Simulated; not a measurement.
CH6N2Si2, SMILES N#C[SiH2]N[SiH3], vertical energies of changing the electron count

Program: the Python package of the program (0.2.0).

At the Python prompt:
```pycon
>>> import dft as az
>>> def single_point(molecule, charge=0, unpaired=0):
...     calc = (
...         molecule.calculation()
...         .basis(gaussian='def2-SVPD')
...         .functional('pbe')
...     )
...     if charge:
...         calc = calc.charge(charge)
...     if unpaired:
...         calc = calc.spin('collinear', total=unpaired)
...     report = calc.run().report
...     if report['published_state_doubts']:
...         print('  doubts:', report['published_state_doubts'])
...     return report['free_energy_ev']
...
>>> GEOMETRY = '''
... N     3.01730    0.13350   -1.32430
... C     2.10730   -0.31000   -0.75340
... Si    0.62150   -1.03190    0.14580
... N    -0.34710    0.06040    1.01690
... Si   -1.10880    1.13360   -0.04640
... H    -0.27100   -1.79340   -0.76360
... H     1.06100   -2.01830    1.16080
... H    -1.05360   -0.45890    1.52580
... H    -1.95620    2.01700    0.77970
... H    -1.97420    0.35280   -0.95690
... H    -0.09610    1.91530   -0.78450
... '''
>>> geometry = az.Crystal.molecule()
>>> for line in GEOMETRY.strip().splitlines():
...     symbol, *xyz = line.split()
...     geometry = geometry.atom(symbol, [float(v) for v in xyz])
...
>>> # total-energy differences at one geometry
>>> parent = single_point(geometry, 0, 0)
>>> cation = single_point(geometry, 1, 1)
>>> print(f'E(N)   = {parent:.5f} eV')
E(N)   = -19848.82050 eV
>>> print(f'E(N-1) = {cation:.5f} eV  (1 unpaired)')
E(N-1) = -19838.78479 eV  (1 unpaired)
>>> print(f'vertical ionisation energy {cation - parent:.3f} eV')
vertical ionisation energy 10.036 eV
>>> anion = single_point(geometry, -1, 1)
>>> print(f'E(N+1) = {anion:.5f} eV  (1 unpaired)')
E(N+1) = -19848.71497 eV  (1 unpaired)
>>> print(f'vertical electron affinity {parent - anion:.3f} eV' + ('' if anion < parent else ' (unbound in this basis)'))
vertical electron affinity -0.106 eV (unbound in this basis)
>>> print(f'fundamental gap IP - EA = {cation + anion - 2 * parent:.3f} eV')
fundamental gap IP - EA = 10.141 eV
```

At this unrelaxed geometry removing an electron costs 10.04 eV and an added one is unbound in this basis (by 0.11 eV).

Caveats:
- Total energies depend on the basis set; only differences at equal settings carry meaning.
- The geometry is a force-field or estimated start, not a minimum of this method, and the basis set is short of its limit. All parts are taken at fixed geometry, without zero-point energy. At an unrelaxed start these energies can be a whole eV from those at the minimum, and a small affinity can change sign.
- A negative electron affinity means that the anion is unbound here; its size hangs on the basis and tends to about zero as the basis grows, and so does its part in any gap built on it.
- Hardware and time: 47 s on 1 thread of Arm Neoverse V1 (shared host), peak memory 0.37 GiB.
